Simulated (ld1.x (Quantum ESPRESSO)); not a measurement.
**Arsenic: generating and testing a TM potential**

Aim: build the potential from the settings below, then test how well it stands in for the atom: other configurations, scattering, ghost states and the plane-wave cutoff that it needs.

Method: ld1.x (Quantum ESPRESSO) 7.5, PBEsol, scalar-relativistic.

## Step 1: Settings

The settings as typed:

```json
{
  "element": "arsenic (As, Z = 33)",
  "type": "norm-conserving Troullier–Martins (Kleinman–Bylander form)",
  "frozen core": "[Ar] 3d10",
  "valence charge": "5",
  "reference configuration": "4s2 4p2.75 (charge +0.25)",
  "partial waves": "4s (bound): rc 1.15 bohr; 4p (bound): rc 2.20 bohr",
  "local potential": "all-electron potential smoothed inside 1.75 bohr (lloc = -1)",
  "core correction": "not asked for"
}
```

## Step 2: Generation

As.in

```
 &input
   title='As', zed=33., rel=1, dft='PBESOL', iswitch=3,
   config='[Ar] 3d10 4s2 4p2.75',
   nld=2, rlderiv=2.40, eminld=-3.0, emaxld=5.0, deld=0.02
 /
 &inputp
   pseudotype=2, tm=.true., lloc=-1, rcloc=1.75,
   nlcc=.false.,
   file_pseudopw='As.UPF', file_wfcaegen='ae.wfc', file_wfcncgen='nc.wfc', file_beta='beta', file_chi='chi'
 /
2
4S  1  0   2.00   0.00  1.15  1.15  0.0
4P  2  1   2.75   0.00  2.20  2.20  0.0
 &test
   configts(1)='4s2 4p2.75'
 /
```

Run with:

```console
$ ld1.x < As.in > As.out
```

What the program wrote to As.out (without the banner and most projector matrices):

```text
     Program LD1 v.7.5
     --------------------------- All-electron run ----------------------------

     As
     scalar relativistic calculation

     atomic number is 33.00
     dft =PBESOL   lsd =0 sic =0 latt =0  beta=0.20 tr2=1.0E-14
     Exchange-correlation= PBESOL
                           (   1   4  10   8   0   0   0)
     mesh =1209 r(mesh) =  99.83237 a.u. xmin = -7.00 dx = 0.01250
     1 Ry =  13.60569312 eV, c = 137.03599908

     n l     nl                  e(Ry)          e(Ha)          e(eV)
     1 0     1S 1( 2.00)      -860.8393      -430.4196    -11712.3152
     2 0     2S 1( 2.00)      -109.3522       -54.6761     -1487.8121
     2 1     2P 1( 6.00)       -95.9340       -47.9670     -1305.2485
     3 0     3S 1( 2.00)       -14.1230        -7.0615      -192.1532
     3 1     3P 1( 6.00)        -9.9748        -4.9874      -135.7140
     3 2     3D 1(10.00)        -3.1521        -1.5761       -42.8870
     4 0     4S 1( 2.00)        -1.2185        -0.6093       -16.5789
     4 1     4P 1( 2.75)        -0.5219        -0.2609        -7.1002

     final scf error:  8.3E-15 reached in  38 iterations

     Etot =   -4518.302383 Ry,   -2259.151191 Ha,  -61474.635655 eV

     Ekin =    4604.869397 Ry,    2302.434698 Ha,   62652.439881 eV
     Encl =  -10889.248914 Ry,   -5444.624457 Ha, -148155.779069 eV
     Eh   =    1929.921927 Ry,     964.960963 Ha,   26257.925486 eV
     Exc  =    -163.844791 Ry,     -81.922396 Ha,   -2229.221953 eV

     normalization and overlap integrals

     s(1S/1S) =  1.000000  <r> =   0.0455  <r2> =    0.0028  r(max) =   0.0299
     s(2S/2S) =  1.000000  <r> =   0.2029  <r2> =    0.0485  r(max) =   0.1701
     s(2P/2P) =  1.000000  <r> =   0.1773  <r2> =    0.0385  r(max) =   0.1358
     s(3S/3S) =  1.000000  <r> =   0.5988  <r2> =    0.4133  r(max) =   0.5239
     s(3P/3P) =  1.000000  <r> =   0.6175  <r2> =    0.4483  r(max) =   0.5239
     s(3D/3D) =  1.000000  <r> =   0.6784  <r2> =    0.5824  r(max) =   0.4740
     s(4S/4S) =  1.000000  <r> =   1.9232  <r2> =    4.2558  r(max) =   1.6136
     s(4P/4P) =  1.000000  <r> =   2.4752  <r2> =    7.2160  r(max) =   1.9709

     ------------------------ End of All-electron run ------------------------

     --------------------- Generating NC pseudopotential ---------------------

      Generating local potential from pseudized AE potential:
      Matching radius rcloc =   1.7500

      Local pseudo, rcloc= 1.739 Estimated cut-off energy=     8.02 Ry

      Wfc   4S  rcut= 1.137  Using Troullier-Martins method

      Wfc   4P  rcut= 2.178  Using Troullier-Martins method

     ------------------- End of pseudopotential generation -------------------

     [... the all-electron block is printed once more ...]


     Computing logarithmic derivative in   2.39232
     Computing logarithmic derivative in   2.39232
     Computing the partial wave expansion
     R is outside the sphere for l=    0 j= 0.00
     R is outside the sphere for l=    1 j= 0.00

     ---------------------- Testing the pseudopotential ----------------------

     As
     scalar relativistic calculation

     atomic number is 33.00   valence charge is  5.00
     dft =PBESOL   lsd =0 sic =0 latt =0  beta=0.20 tr2=1.0E-14
     mesh =1209 r(mesh) =  99.83237 xmin = -7.00 dx = 0.01250

     n l     nl             e AE (Ry)        e PS (Ry)    De AE-PS (Ry)
     1 0     4S   1( 2.00)       -1.21852       -1.21851       -0.00002
     2 1     4P   1( 2.75)       -0.52186       -0.52186        0.00000

     eps = 5.3E-15  iter = 31

     Etot =   -4518.302383 Ry,   -2259.151191 Ha,  -61474.635655 eV
     Etotps =   -12.199586 Ry,      -6.099793 Ha,    -165.983824 eV

     Ekin =       4.458133 Ry,       2.229066 Ha,      60.655983 eV
     Encl =     -25.075514 Ry,     -12.537757 Ha,    -341.169747 eV
     Ehrt =       9.122471 Ry,       4.561236 Ha,     124.117547 eV
     Ecxc =      -2.664023 Ry,      -1.332012 Ha,     -36.245881 eV
     Epseu=       1.959347 Ry,       0.979674 Ha,      26.658274 eV

     ---------------------- End of pseudopotential test ----------------------
```

It took 3 s on 1 thread of Neoverse-V1, shared host. (Generation and the later configuration tests together.)

All-electron and pseudo partial waves u(r) = r·R(r), from the program's wave files:

```csv
r (bohr),4p AE,4p PS,4s AE,4s PS
0.110,0.1746,0.0046,0.2078,0.1188
0.220,-0.0085,0.0185,0.0665,0.2067
0.330,-0.2165,0.0415,-0.2569,0.2460
0.440,-0.2896,0.0731,-0.3801,0.2437
0.550,-0.2473,0.1130,-0.3099,0.2266
0.660,-0.1409,0.1604,-0.1365,0.2220
0.770,-0.0092,0.2144,0.0692,0.2494
0.880,0.1244,0.2738,0.2661,0.3228
0.990,0.2479,0.3366,0.4351,0.4415
1.100,0.3556,0.4007,0.5694,0.5695
1.210,0.4460,0.4634,0.6694,0.6694
1.320,0.5193,0.5219,0.7382,0.7382
1.430,0.5766,0.5733,0.7803,0.7803
1.540,0.6197,0.6155,0.8004,0.8004
1.650,0.6502,0.6472,0.8028,0.8028
1.760,0.6697,0.6683,0.7913,0.7913
1.870,0.6799,0.6795,0.7692,0.7692
1.980,0.6823,0.6823,0.7394,0.7394
2.090,0.6783,0.6783,0.7042,0.7042
2.200,0.6689,0.6689,0.6656,0.6656
2.310,0.6553,0.6553,0.6250,0.6250
2.420,0.6384,0.6384,0.5837,0.5837
2.530,0.6189,0.6189,0.5424,0.5424
2.640,0.5974,0.5974,0.5021,0.5021
2.750,0.5745,0.5745,0.4630,0.4630
2.860,0.5508,0.5508,0.4255,0.4255
```

## Step 3: Testing the new file in other configurations

As.test.in

```
 &input
   title='As', zed=33., rel=1, dft='PBESOL', iswitch=2,
   config='[Ar] 3d10 4s2 4p2.75'
 /
 &test
   file_pseudo='As.UPF', nconf=8,
   configts(1)='4s2 4p2.75',
   configts(2)='4s2 4p3',
   configts(3)='4s2 4p2',
   configts(4)='4s2 4p1',
   configts(5)='4s1 4p0',
   configts(6)='4s2 4p3.3',
   configts(7)='4s1 4p4',
   configts(8)='4s2 4p2.5'
 /
```

Run with:

```console
$ ld1.x < As.test.in > As.test.out
```

As.test.out, the pseudopotential blocks, each with the warnings that came before it:

```text
     ---------------------- Testing the pseudopotential ----------------------

     As
     scalar relativistic calculation

     atomic number is 33.00   valence charge is  5.00
     dft =PBESOL   lsd =0 sic =0 latt =0  beta=0.20 tr2=1.0E-14
     mesh =1209 r(mesh) =  99.83237 xmin = -7.00 dx = 0.01250

     n l     nl             e AE (Ry)        e PS (Ry)    De AE-PS (Ry)
     1 0     4S   1( 2.00)       -1.21852       -1.21851       -0.00002
     2 1     4P   1( 2.75)       -0.52186       -0.52186        0.00000

     eps = 9.3E-15  iter =149

     Etot =   -4518.302383 Ry,   -2259.151191 Ha,  -61474.635655 eV
     Etotps =   -12.199586 Ry,      -6.099793 Ha,    -165.983824 eV

     Ekin =       4.458133 Ry,       2.229066 Ha,      60.655983 eV
     Encl =     -25.075514 Ry,     -12.537757 Ha,    -341.169747 eV
     Ehrt =       9.122471 Ry,       4.561236 Ha,     124.117547 eV
     Ecxc =      -2.664023 Ry,      -1.332012 Ha,     -36.245881 eV
     Epseu=       1.959347 Ry,       0.979674 Ha,      26.658274 eV

     ---------------------- End of pseudopotential test ----------------------

     ---------------------- Testing the pseudopotential ----------------------

     As
     scalar relativistic calculation

     atomic number is 33.00   valence charge is  5.00
     dft =PBESOL   lsd =0 sic =0 latt =0  beta=0.20 tr2=1.0E-14
     mesh =1209 r(mesh) =  99.83237 xmin = -7.00 dx = 0.01250

     n l     nl             e AE (Ry)        e PS (Ry)    De AE-PS (Ry)
     1 0     4S   1( 2.00)       -1.06594       -1.06592       -0.00002
     2 1     4P   1( 3.00)       -0.38192       -0.38192        0.00000

     eps = 5.0E-15  iter = 87

     Etot =   -4518.415180 Ry,   -2259.207590 Ha,  -61476.170341 eV
     Etotps =   -12.312403 Ry,      -6.156201 Ha,    -167.518770 eV
     dEtot_ae =      -0.112797 Ry
     dEtot_ps =      -0.112817 Ry,   Delta E=       0.000019 Ry

     Ekin =       4.537255 Ry,       2.268628 Ha,      61.732501 eV
     Encl =     -25.901036 Ry,     -12.950518 Ha,    -352.401542 eV
     Ehrt =       9.865620 Ry,       4.932810 Ha,     134.228600 eV
     Ecxc =      -2.779949 Ry,      -1.389975 Ha,     -37.823137 eV
     Epseu=       1.965707 Ry,       0.982854 Ha,      26.744807 eV

     ---------------------- End of pseudopotential test ----------------------

     Warning: convergence not achieved
     ---------------------- Testing the pseudopotential ----------------------

     As
     scalar relativistic calculation

     atomic number is 33.00   valence charge is  5.00
     dft =PBESOL   lsd =0 sic =0 latt =0  beta=0.20 tr2=1.0E-14
     mesh =1209 r(mesh) =  99.83237 xmin = -7.00 dx = 0.01250

     n l     nl             e AE (Ry)        e PS (Ry)    De AE-PS (Ry)
     1 0     4S   1( 2.00)       -1.71853       -1.71860        0.00006
     2 1     4P   1( 2.00)       -0.98166       -0.98168        0.00002

     eps = 4.1E-14  iter =201

     Etot =   -4517.742078 Ry,   -2258.871039 Ha,  -61467.012316 eV
     Etotps =   -11.639194 Ry,      -5.819597 Ha,    -158.359298 eV
     dEtot_ae =       0.560305 Ry
     dEtot_ps =       0.560392 Ry,   Delta E=      -0.000087 Ry

     Ekin =       4.108653 Ry,       2.054326 Ha,      55.901068 eV
     Encl =     -22.294966 Ry,     -11.147483 Ha,    -303.338470 eV
     Ehrt =       6.914938 Ry,       3.457469 Ha,      94.082528 eV
     Ecxc =      -2.278190 Ry,      -1.139095 Ha,     -30.996351 eV
     Epseu=       1.910371 Ry,       0.955186 Ha,      25.991927 eV

     ---------------------- End of pseudopotential test ----------------------

     ---------------------- Testing the pseudopotential ----------------------

     As
     scalar relativistic calculation

     atomic number is 33.00   valence charge is  5.00
     dft =PBESOL   lsd =0 sic =0 latt =0  beta=0.20 tr2=1.0E-14
     mesh =1209 r(mesh) =  99.83237 xmin = -7.00 dx = 0.01250

     n l     nl             e AE (Ry)        e PS (Ry)    De AE-PS (Ry)
     1 0     4S   1( 2.00)       -2.46148       -2.46171        0.00023
     2 1     4P   1( 1.00)       -1.66813       -1.66789       -0.00024

     eps = 6.6E-15  iter = 64

     Etot =   -4516.423421 Ry,   -2258.211711 Ha,  -61449.071082 eV
     Etotps =   -10.320381 Ry,      -5.160191 Ha,    -140.415937 eV
     dEtot_ae =       1.878961 Ry
     dEtot_ps =       1.879205 Ry,   Delta E=      -0.000244 Ry

     Ekin =       3.386266 Ry,       1.693133 Ha,      46.072499 eV
     Encl =     -17.986240 Ry,      -8.993120 Ha,    -244.715255 eV
     Ehrt =       4.231437 Ry,       2.115718 Ha,      57.571630 eV
     Ecxc =      -1.709328 Ry,      -0.854664 Ha,     -23.256586 eV
     Epseu=       1.757483 Ry,       0.878742 Ha,      23.911775 eV

     ---------------------- End of pseudopotential test ----------------------

     ---------------------- Testing the pseudopotential ----------------------

     As
     scalar relativistic calculation

     atomic number is 33.00   valence charge is  5.00
     dft =PBESOL   lsd =0 sic =0 latt =0  beta=0.20 tr2=1.0E-14
     mesh =1209 r(mesh) =  99.83237 xmin = -7.00 dx = 0.01250

     n l     nl             e AE (Ry)        e PS (Ry)    De AE-PS (Ry)
     1 0     4S   1( 1.00)       -4.18019       -4.16302       -0.01717  !
     2 1     4P   1( 0.00)       -3.26429       -3.24606       -0.01823  !

     eps = 7.2E-15  iter =105

     Etot =   -4510.664663 Ry,   -2255.332331 Ha,  -61370.719182 eV
     Etotps =    -4.569028 Ry,      -2.284514 Ha,     -62.164787 eV
     dEtot_ae =       7.637720 Ry
     dEtot_ps =       7.630558 Ry,   Delta E=       0.007161 Ry

     Ekin =       1.332291 Ry,       0.666146 Ha,      18.126743 eV
     Encl =      -6.837969 Ry,      -3.418985 Ha,     -93.035314 eV
     Ehrt =       0.542151 Ry,       0.271076 Ha,       7.376342 eV
     Ecxc =      -0.481168 Ry,      -0.240584 Ha,      -6.546618 eV
     Epseu=       0.875667 Ry,       0.437834 Ha,      11.914061 eV

     ---------------------- End of pseudopotential test ----------------------

     ---------------------- Testing the pseudopotential ----------------------

     As
     scalar relativistic calculation

     atomic number is 33.00   valence charge is  5.00
     dft =PBESOL   lsd =0 sic =0 latt =0  beta=0.20 tr2=1.0E-14
     mesh =1209 r(mesh) =  99.83237 xmin = -7.00 dx = 0.01250

     n l     nl             e AE (Ry)        e PS (Ry)    De AE-PS (Ry)
     1 0     4S   1( 2.00)       -0.89443       -0.89443       -0.00000
     2 1     4P   1( 3.30)       -0.22477       -0.22478        0.00001

     eps = 9.0E-15  iter = 69

     Etot =   -4518.505858 Ry,   -2259.252929 Ha,  -61477.404082 eV
     Etotps =   -12.403092 Ry,      -6.201546 Ha,    -168.752668 eV
     dEtot_ae =      -0.203476 Ry
     dEtot_ps =      -0.203506 Ry,   Delta E=       0.000031 Ry

     Ekin =       4.607258 Ry,       2.303629 Ha,      62.684937 eV
     Encl =     -26.813610 Ry,     -13.406805 Ha,    -364.817752 eV
     Ehrt =      10.742894 Ry,       5.371447 Ha,     146.164522 eV
     Ecxc =      -2.907697 Ry,      -1.453849 Ha,     -39.561233 eV
     Epseu=       1.968063 Ry,       0.984031 Ha,      26.776858 eV

     ---------------------- End of pseudopotential test ----------------------

     Warning: convergence not achieved
     ---------------------- Testing the pseudopotential ----------------------

     As
     scalar relativistic calculation

     atomic number is 33.00   valence charge is  5.00
     dft =PBESOL   lsd =0 sic =0 latt =0  beta=0.20 tr2=1.0E-14
     mesh =1209 r(mesh) =  99.83237 xmin = -7.00 dx = 0.01250

     n l     nl             e AE (Ry)        e PS (Ry)    De AE-PS (Ry)
     1 0     4S   1( 1.00)       -1.13045       -1.12709       -0.00335
     2 1     4P   1( 4.00)       -0.42923       -0.42908       -0.00015

     eps = 1.6E-12  iter =201

     Etot =   -4517.722472 Ry,   -2258.861236 Ha,  -61466.745572 eV
     Etotps =   -11.621017 Ry,      -5.810509 Ha,    -158.111995 eV
     dEtot_ae =       0.579910 Ry
     dEtot_ps =       0.578569 Ry,   Delta E=       0.001342 Ry

     Ekin =       4.743901 Ry,       2.371951 Ha,      64.544063 eV
     Encl =     -25.102814 Ry,     -12.551407 Ha,    -341.541190 eV
     Ehrt =       9.587260 Ry,       4.793630 Ha,     130.441311 eV
     Ecxc =      -2.702901 Ry,      -1.351451 Ha,     -36.774845 eV
     Epseu=       1.853538 Ry,       0.926769 Ha,      25.218666 eV

     ---------------------- End of pseudopotential test ----------------------

     Warning: convergence not achieved
     ---------------------- Testing the pseudopotential ----------------------

     As
     scalar relativistic calculation

     atomic number is 33.00   valence charge is  5.00
     dft =PBESOL   lsd =0 sic =0 latt =0  beta=0.20 tr2=1.0E-14
     mesh =1209 r(mesh) =  99.83237 xmin = -7.00 dx = 0.01250

     n l     nl             e AE (Ry)        e PS (Ry)    De AE-PS (Ry)
     1 0     4S   1( 2.00)       -1.37868       -1.37867       -0.00001
     2 1     4P   1( 2.50)       -0.66891       -0.66892        0.00001

     eps = 1.6E-12  iter =201

     Etot =   -4518.153698 Ry,   -2259.076849 Ha,  -61472.612699 eV
     Etotps =   -12.050878 Ry,      -6.025439 Ha,    -163.960541 eV
     dEtot_ae =       0.148684 Ry
     dEtot_ps =       0.148708 Ry,   Delta E=      -0.000024 Ry

     Ekin =       4.360242 Ry,       2.180121 Ha,      59.324112 eV
     Encl =     -24.196772 Ry,     -12.098386 Ha,    -329.213859 eV
     Ehrt =       8.378320 Ry,       4.189160 Ha,     113.992846 eV
     Ecxc =      -2.541022 Ry,      -1.270511 Ha,     -34.572364 eV
     Epseu=       1.948355 Ry,       0.974178 Ha,      26.508724 eV

     ---------------------- End of pseudopotential test ----------------------
```

Excitation and ionisation energies from 4s2 4p2.75, with the error of the potential. A star marks tests that logged a warning.

| valence configuration | charge | ΔE all-electron (eV) | error AE − PS (meV) |
| --- | --- | --- | --- |
| 4s2 4p3 | 0 | -1.535 | +0.3 |
| 4s2 4p2 * | +1 | 7.623 | -1.2 |
| 4s2 4p1 | +2 | 25.565 | -3.3 |
| 4s1 4p0 | +4 | 103.916 | +97 |
| 4s2 4p3.3 | -0.3 | -2.768 | +0.4 |
| 4s1 4p4 * | 0 | 7.890 | +18 |
| 4s2 4p2.5 * | +0.5 | 2.023 | -0.3 |

## Step 4: Logarithmic derivatives

Taken from the files of the generation run. The phase is arctan(r·u′/u) with u = r·R, unwrapped, with energies in Ry. A pole is an energy at which the radial function vanishes at the test radius. The pseudo phase is shifted by a multiple of π to meet the all-electron one at the reference energy. Levels narrower than the energy grid can be missing from the poles. The last column is the largest difference on the grid between −1 and +1 Ry.

```tsv
channel	radius (bohr)	reference (Ry)	poles AE	poles PS	window around the reference with phases within 0.05 rad (Ry)	largest difference near zero (rad)
s	2.39	-1.22	-0.12	-0.15, 3.07	below 1.1	0.030
p	2.39	-0.52	1.17	1.12	below 2.8	0.006
```

Phases (rad) along the scan:

```csv
E (Ry),s AE,s PS,p AE,p PS
-3.00,1.202,1.201,1.270,1.269
-2.52,1.097,1.094,1.224,1.223
-2.04,0.836,0.832,1.149,1.148
-1.56,-0.121,-0.125,1.008,1.006
-1.08,-1.161,-1.161,0.656,0.654
-0.60,-1.450,-1.452,-0.340,-0.341
-0.12,-1.570,-1.577,-1.129,-1.130
0.36,-1.644,-1.658,-1.395,-1.398
0.84,-1.702,-1.733,-1.517,-1.522
1.32,-1.759,-1.833,-1.592,-1.601
1.80,-1.825,-2.076,-1.649,-1.664
2.28,-1.914,-3.758,-1.701,-1.726
2.76,-2.061,-4.590,-1.756,-1.803
3.24,-2.358,-4.756,-1.824,-1.923
3.72,-3.036,-4.856,-1.924,-2.188
4.20,-3.842,-4.958,-2.101,-3.039
4.68,-4.228,-5.105,-2.501,-4.081
```

## Step 5: Cutoff and ghost test in a Bessel basis

A separate test, outside the generator: the pseudo-atom's Hamiltonian at the reference potential is diagonalised in spherical Bessel functions j_l(qr) that vanish at 20 bohr, with q² up to the cutoff.

All-electron valence levels (Ry): 4s -1.2185, 4p -0.5219. The lowest levels of each channel (Ry) by cutoff; the last column sums, over occupied levels, occupation times the distance from the level at 400 Ry. A positive value at high cutoff is not a bound level.

```csv
cutoff (Ry),s #1,p #1,d #1,f #1,Σ f·Δε (mRy)
8,-0.9667,-0.5180,0.0067,0.0756,514.1
21,-1.0439,-0.5216,0.0044,0.0756,349.7
50,-1.1999,-0.5219,0.0043,0.0756,37.2
70,-1.2151,-0.5219,0.0043,0.0756,6.7
90,-1.2156,-0.5219,0.0043,0.0756,5.7
180,-1.2178,-0.5219,0.0043,0.0756,1.5
260,-1.2182,-0.5219,0.0043,0.0756,0.5
350,-1.2184,-0.5219,0.0043,0.0756,0.1
400,-1.2185,-0.5219,0.0043,0.0756,0.0
```

The sum stays within 10 mRy from 70 Ry and within 1 mRy from 260 Ry. The sum leaves out empty levels, which can need more. Ghost test: no level below the all-electron spectrum of its channel (s, p, d, f tested).

## Step 6: Summary of results

| quantity | value |
| --- | --- |
| cutoffs for 10 and 1 mRy, occupied levels | 70 Ry and 260 Ry |
| bound ghosts | none found |
| largest test error (AE − PS) | +97 meV, for 4s1 4p0 |
| largest phase difference near zero energy, channels read | 0.030 rad |

**Reading.** By total energies transferability is fair: the largest error is 97 meV on 103.9 eV, for 4s1 4p0. That test lies far up in energy; among those under 40 eV, nearer to bonding, the largest error is 18 meV. The potential is of middling hardness: the looser tolerance needs 70 Ry. The tighter tolerance needs 260 Ry, and converged work needs a cutoff nearer that. The slowest occupied level is 4s: taken alone it needs 180 Ry to come within 1 mRy, against 18 Ry for 4p. No bound ghost shows below the valence levels. Near zero energy the largest phase difference among the channels read is 0.03 rad, in the s channel. All of this concerns the isolated atom, not yet a solid.
